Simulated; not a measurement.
# BAs: a surface, (110), 3 layers, part 2 of 3

What do the surfaces of BAs (110), 3 layers cost, and how tightly do they hold an electron? The runs shown use PAW. Its runs: bulk cell relaxed (PAW); bulk in the slab's orientation (PAW); the reference run (PAW); atoms relaxed (PAW); no images along the normal (PAW); core holes in 1s of B (PAW).

DFT r²SCAN; a cell built from a prototype (zincblende type), not taken from measurement. Earlier steps stand in the parts before.

## 5. Slab as cut, PAW

Input file input.yaml:

```yaml
crystal:
  lattice:
    - [3.3826927784, 0.0, 0.0]
    - [0.0, 4.7838500046, 0.0]
    - [0.0, 0.0, 19.3827]
  atoms:
    - { symbol: B, position: [0.25, 0.125, 0.4127393816] }
    - { symbol: As, position: [0.75, 0.875, 0.4127393816] }
    - { symbol: B, position: [0.75, 0.625, 0.5] }
    - { symbol: As, position: [0.25, 0.375, 0.5] }
    - { symbol: B, position: [0.25, 0.125, 0.5872606184] }
    - { symbol: As, position: [0.75, 0.875, 0.5872606184] }
kpoints:
  mp_grid: { grid: [10, 7, 1] }
scf:
  occupations: { method: fermi_dirac, width: 0.1 }
hamiltonian:
  xc: r2scan
  pseudopotentials: { kind: paw }
output:
  forces: true
  stress: true
  eigenvalues: true
  populations: true
efield:
  axis: 3
  amplitude: 0
  dipole_correction: true
```

The run is started by

```bash
$ dft run input.yaml --threads 2 --pin off --max-ram 4096MiB --backend cpu --events-out ev --progress --plain --runs-dir out
```

The log of the run:

```text
Engine: dft
Pseudopotentials: kind: paw
Pseudopotential: B, paw, valence charge 3, recommended cutoff 500 eV (meta_gga)
Pseudopotential: As, paw, valence charge 15, recommended cutoff 500 eV (meta_gga)
Functional definition: r2SCAN
  parameter k0 = 0.174
  parameter k1 = 0.065
  parameter a1 = 4.9479
  exchange = r2scan_x(k0 = k0, k1 = k1, a1 = a1)
  correlation = r2scan_c
Crystal: 6 atoms, lattice volume = 313.657 Å³
Basis set: ecut = 500 eV, 7979 PW (Γ), exchange–correlation on 100×144×576 points (64 copies of the dense FFT grid, shifted against one another)
Bands: 33, of which v1, the nominal top of the filled ones, is band 27 counted from 1 (26 counted from 0)
Symmetry: 2 space group operations
k-points: 24 of 70 (time reversal used)
Non-local potential: B, projectors of the file, l = 0: 2, l = 1: 2, l = 2: 1
Non-local potential: As, projectors of the file, l = 0: 2, l = 1: 2, l = 2: 3, l = 3: 1
PAW form: soft (Blöchl's): semilocal exchange-correlation on the pseudo side does not see the compensation charge
PAW frozen core: B, regenerated for the run's functional (the file was generated under x = pbe(κ = 0.804, μ = 0.2195149727645171), c = pbe(β = 0.06672455060314922))
PAW frozen core: As, regenerated for the run's functional (the file was generated under x = pbe(κ = 0.804, μ = 0.2195149727645171), c = pbe(β = 0.06672455060314922))
PAW one-centre angular grid: B, 302 points (default); XC on 160 Gauss nodes
PAW one-centre angular grid: As, 590 points (default); XC on 160 Gauss nodes
Initial density: superposition of atomic densities (neutral atoms: chi_scale 0, normalization atom), corrected by the library's trained network
Initial wavefunctions: pseudopotential atomic-orbital guess
Functional: x = r2scan, c = r2scan; τ floored in thin density (d = 2e-4 eV/Å³)
SCF iter   1: F=—  HF=-15059.209583 eV  |F-HF|=—  |Δ(HF+E_count)|=         —  Δρ=5.15e-3  dr2=1.59e-1  dr2_τ=1.77e-1  ethr=1.77e-3  p=0.000 e·Å  D=2.22e-14 V/Å  ΔV_dip=-0.00 eV  dr2_dipole=8.90e-8  V_vac-E_F(+/−)=5.01/5.01 eV  ⟨swp⟩=7.2  Hψ=3611  notcnv=0
efield: sawtooth ramp at fractional position 0.9500 (placed from the atoms, in the widest stretch of the axis that holds none; the zero of the levels goes with the place), width 0.1000; the density the first Hamiltonian is built on has a dipole p = 0.000 e·Å; the dipole correction subtracts the counter field D = 2.22e-14 V/Å, which shifts the + side's vacuum level by -0.00 eV against the − side's; the planar-averaged density in the ramp window peaks in size at 2.8e-5 e/Å³
preconditioner: auto → LDOS  [metal: Δε(μ)=0.026 eV  Ē_g=9.510 eV  σ=0.100 eV  W_gap=0.06  n_scr=40 (ndim 8)  ℏωp=10.3 eV  f_vac=0.643  D(μ)=3.89/eV (n_scr^D=18)  β→1.0]
SCF iter   2: F=—  HF=-15059.250774 eV  |F-HF|=—  |Δ(HF+E_count)|=   4.12e-2  Δρ=1.70e-3  dr2=1.27e-2  dr2_τ=8.88e-4  ethr=2.95e-4  p=-0.000 e·Å  D=-3.22e-6 V/Å  ΔV_dip=0.00 eV  dr2_dipole=3.96e-8  V_vac-E_F(+/−)=5.21/5.21 eV  ⟨swp⟩=2.3  Hψ=1785  notcnv=0
SCF iter   3: F=—  HF=-15059.246052 eV  |F-HF|=—  |Δ(HF+E_count)|=   4.72e-3  Δρ=1.28e-3  dr2=9.83e-3  dr2_τ=3.66e-5  ethr=2.35e-5  p=-0.000 e·Å  D=-2.82e-6 V/Å  ΔV_dip=0.00 eV  dr2_dipole=3.39e-9  V_vac-E_F(+/−)=5.27/5.27 eV  ⟨swp⟩=2.0  Hψ=1584  notcnv=0
SCF iter   4: F=—  HF=-15059.243438 eV  |F-HF|=—  |Δ(HF+E_count)|=   2.61e-3  Δρ=5.86e-4  dr2=1.97e-3  dr2_τ=1.07e-5  ethr=1.82e-5  p=-0.000 e·Å  D=-6.49e-7 V/Å  ΔV_dip=0.00 eV  dr2_dipole=3.09e-10  V_vac-E_F(+/−)=5.30/5.30 eV  ⟨swp⟩=2.2  Hψ=1454  notcnv=0
SCF iter   5: F=—  HF=-15059.243136 eV  |F-HF|=—  |Δ(HF+E_count)|=   3.02e-4  Δρ=1.55e-4  dr2=1.51e-4  dr2_τ=4.90e-7  ethr=3.65e-6  p=0.000 e·Å  D=5.76e-7 V/Å  ΔV_dip=-0.00 eV  dr2_dipole=1.52e-11  V_vac-E_F(+/−)=5.33/5.33 eV  ⟨swp⟩=3.0  Hψ=1496  notcnv=0
SCF iter   6: F=—  HF=-15059.243129 eV  |F-HF|=—  |Δ(HF+E_count)|=   6.82e-6  Δρ=2.69e-5  dr2=3.63e-6  dr2_τ=9.57e-8  ethr=2.80e-7  p=0.000 e·Å  D=2.82e-7 V/Å  ΔV_dip=-0.00 eV  dr2_dipole=8.75e-11  V_vac-E_F(+/−)=5.34/5.34 eV  ⟨swp⟩=3.0  Hψ=1598  notcnv=0
SCF iter   7: F=—  HF=-15059.243119 eV  |F-HF|=—  |Δ(HF+E_count)|=   9.77e-6  Δρ=9.83e-6  dr2=4.54e-7  dr2_τ=7.46e-9  ethr=6.72e-9  p=0.000 e·Å  D=1.60e-7 V/Å  ΔV_dip=-0.00 eV  dr2_dipole=1.99e-12  V_vac-E_F(+/−)=5.34/5.34 eV  ⟨swp⟩=2.0  Hψ=1075  notcnv=0
SCF iter   8: F=-15059.243119 eV  HF=-15059.243119 eV  |F-HF|=1.10e-9  |Δ(HF+E_count)|=   3.11e-7  Δρ=2.61e-6  dr2=3.76e-8  dr2_τ=5.79e-10  ethr=1.85e-10  p=0.000 e·Å  D=1.39e-8 V/Å  ΔV_dip=-0.00 eV  dr2_dipole=1.76e-12  V_vac-E_F(+/−)=5.34/5.34 eV  ⟨swp⟩=8.4  Hψ=3834  notcnv=0
SCF 1 converged in 8 iterations: F = -15059.243119 eV  dr2 = 3.76e-8
SCF converged after 8 iterations
Free energy (F): -15059.243119 eV
Harris-Foulkes:  -15059.243119 eV  (|F-HF|=1.10e-9)
Internal energy: -15059.114645 eV  (E = F + TS)
E sigma→0 (E₀):  -15059.178882 eV
Entropy (-TS):   -0.128474 eV (-21.412 meV/atom)
Fermi energy:    -1.171666 eV
Dipole field:    D = -0.000001 V/Å  (p = -0.000002 e·Å, saw-weighted, corrected)
Work function:   Φ+ = 5.3432 eV   Φ− = 5.3431 eV
Levels:          The Fermi level and band energies are counted from a zero that moves with the ramp; work functions are not
--- Per-component energies (eV) ---
  E_band       = -1288.142126
  E_kinetic    = 439.556761
  E_local      = -34614.528110  (includes V_loc(G=0)·N_el)
  E_nonlocal   = -1971.766601
  E_hartree    = 17279.698409
  E_xc         = -309.926207
  E_vxc        = -367.872428  (∫ρ·V_xc dr)
  E_paw        = -5785.454704  (= ΣΔE_a)
  E_vpaw       = 647.780910  (= ΣTr[D̂ρ^β])
  E_aug_tail   = -0.000020  (compensation charges beyond the density's cutoff)
  E_vtau       = 19.283840  (kinetic-family band-sum trace: ∫τ·v_τ [+ j·A + Jᵃ·Aᵃ] dr)
  E_efield     = 0.000000  (sawtooth field / dipole correction)
  E_vefield    = 0.000000  (∫n·V_field dr)
  E_ewald      = 9907.733376
  E_core_change = -4.427549  (= ΣΔE_core)
  E_smearing   = -0.128474  (= −TS)
  E_closure    = -0.000000  (closes the sum)
  Σ components = -15059.243119   (vs F -15059.243119, Δ=0.00e0)
--- Forces (eV/Å), atoms counted from 1 ---
  atom   1  B      0.00000000    -1.71692679     1.60436838
  atom   2  As    -0.00000000     1.21504885    -1.37425156
  atom   3  B      0.00000000     0.29430328     0.00000105
  atom   4  As    -0.00000000     0.70946824     0.00000162
  atom   5  B      0.00000000    -1.71692526    -1.60437014
  atom   6  As     0.00000000     1.21504954     1.37425137
  max |Σ_I F_I| component: 1.79e-5 eV/Å
--- Stress (GPa, compression-positive) ---
       -1.316456      -0.000000      -0.000000
       -0.000000      -1.873762       0.000001
       -0.000000       0.000001      -0.397618
  P = ⅓ Tr σ = -1.1959 GPa (-11.959 kbar)
--- Band table (eV; the first three rows and the last of 24) ---
  k-point 0: bands = ["-37.7345", "-37.7259", "-37.7063", "-37.7050", "-37.6910", "-37.0402", "-37.0356", "-37.0142", "-37.0134", "-36.9976", "-36.9940", "-36.9815", "-36.9806", "-36.9767", "-36.9759", "-16.0612", "-13.6776", "-12.3228", "-9.2428", "-6.6116", "-5.6372", "-5.4507", "-4.4355", "-2.5861", "-2.3866", "-1.6234", "-1.2866", "-0.6345", "1.4637", "1.6398", "3.2226", "3.3138", "3.5602"]
  k-point 1: bands = ["-37.7345", "-37.7259", "-37.7063", "-37.7050", "-37.6910", "-37.0402", "-37.0356", "-37.0142", "-37.0134", "-36.9976", "-36.9939", "-36.9815", "-36.9806", "-36.9767", "-36.9759", "-15.9521", "-13.6349", "-12.7186", "-8.8815", "-7.2776", "-5.3190", "-4.9693", "-4.3317", "-2.5661", "-2.1961", "-2.1562", "-1.5458", "-0.2240", "1.0780", "1.7523", "3.2760", "3.3063", "3.5665"]
  k-point 2: bands = ["-37.7345", "-37.7259", "-37.7063", "-37.7050", "-37.6910", "-37.0402", "-37.0356", "-37.0142", "-37.0134", "-36.9975", "-36.9939", "-36.9815", "-36.9806", "-36.9766", "-36.9759", "-15.6299", "-13.5326", "-13.5215", "-8.2040", "-8.0729", "-5.1304", "-4.1919", "-4.0282", "-2.6629", "-2.5203", "-2.1517", "-1.5408", "-0.2906", "0.3867", "2.0629", "3.2105", "3.4187", "3.7930"]
  k-point 23: bands = ["-37.7266", "-37.7255", "-37.7096", "-37.7082", "-37.6854", "-37.0340", "-37.0293", "-37.0176", "-37.0167", "-36.9973", "-36.9936", "-36.9849", "-36.9838", "-36.9689", "-36.9684", "-13.3680", "-12.9086", "-11.7028", "-9.4812", "-9.3028", "-8.8100", "-5.4178", "-5.2609", "-4.7261", "-4.3414", "-2.3704", "-1.2683", "-0.9585", "0.0590", "3.5455", "3.9493", "4.6121", "4.8084"]
--- Löwdin populations: 6 sites ---
  site symbol       q [e]
     0      B      3.3383
     1     As     14.6270
     2      B      3.5181
     3     As     14.3472
     4      B      3.3383
     5     As     14.6270
  spilling = 0.003780 (of n_electrons = 54.000000)
```

It took 21 s on 2 threads of Intel Xeon Platinum 8488C (Sapphire Rapids), shared host; peak memory 1.1 GiB.

Result: no gap; largest force 2.350 eV/Å; work function 5.34 eV.

## 6. Atoms relaxed, PAW

Changes to input.yaml since step 5:

```diff
@@ -23,3 +23,9 @@
   eigenvalues: true
-  populations: true
+  write_density: true
+  write_potential: true
+  elf: true
+  volumetric_format: npy
+relax:
+  f_tol: 0.01
+  max_steps: 40
 efield:
```

The run is started by

```bash
$ dft run input.yaml --threads 2 --pin off --max-ram 4096MiB --backend cpu --events-out ev --progress --plain --runs-dir out
```

The log of the run, shortened:

```text
Warning: output.stress: scf.convergence.dr2_threshold = 1e-7 eV (the SCF's general default) is looser than the 6e-10 eV advised for a printed stress (1e-10 eV for each atom of the cell: 6). What an SCF threshold leaves in a stress goes as its square root, and in the free energy as the [...]
[... 4 set-up lines as earlier in the session ...]
[...]
Crystal: 6 atoms, lattice volume = 313.657 Å³
[...]
relax step   3: F+E_penalty+E_count = -15060.69345575 eV  Δ(F+E_penalty+E_count) = -3.573e-1 eV  max|allowed force component| = 7.222e-1 eV/Å  Δτ_max = 0.1958 Å  (5 SCF iters, dr2 threshold 1.00e-4 eV, accepted)
[...]
relax step   4: F+E_penalty+E_count = -15060.73267294 eV  Δ(F+E_penalty+E_count) = -3.922e-2 eV  max|allowed force component| = 1.969e-1 eV/Å  Δτ_max = 0.0514 Å  (5 SCF iters, dr2 threshold 1.00e-4 eV, accepted)
SCF iter   1: F=—  HF=-15060.735055 eV  |F-HF|=—  |Δ(HF+E_count)|=         —  Δρ=1.13e-3  dr2=5.17e-3  dr2_τ=2.42e-3  ethr=4.50e-5  p=0.000 e·Å  D=1.16e-7 V/Å  ΔV_dip=-0.00 eV  dr2_dipole=6.19e-12  V_vac-E_F(+/−)=5.63/5.63 eV  ⟨swp⟩=3.0  Hψ=1695  notcnv=0  defer=17
```

[end of part 2 of 3]
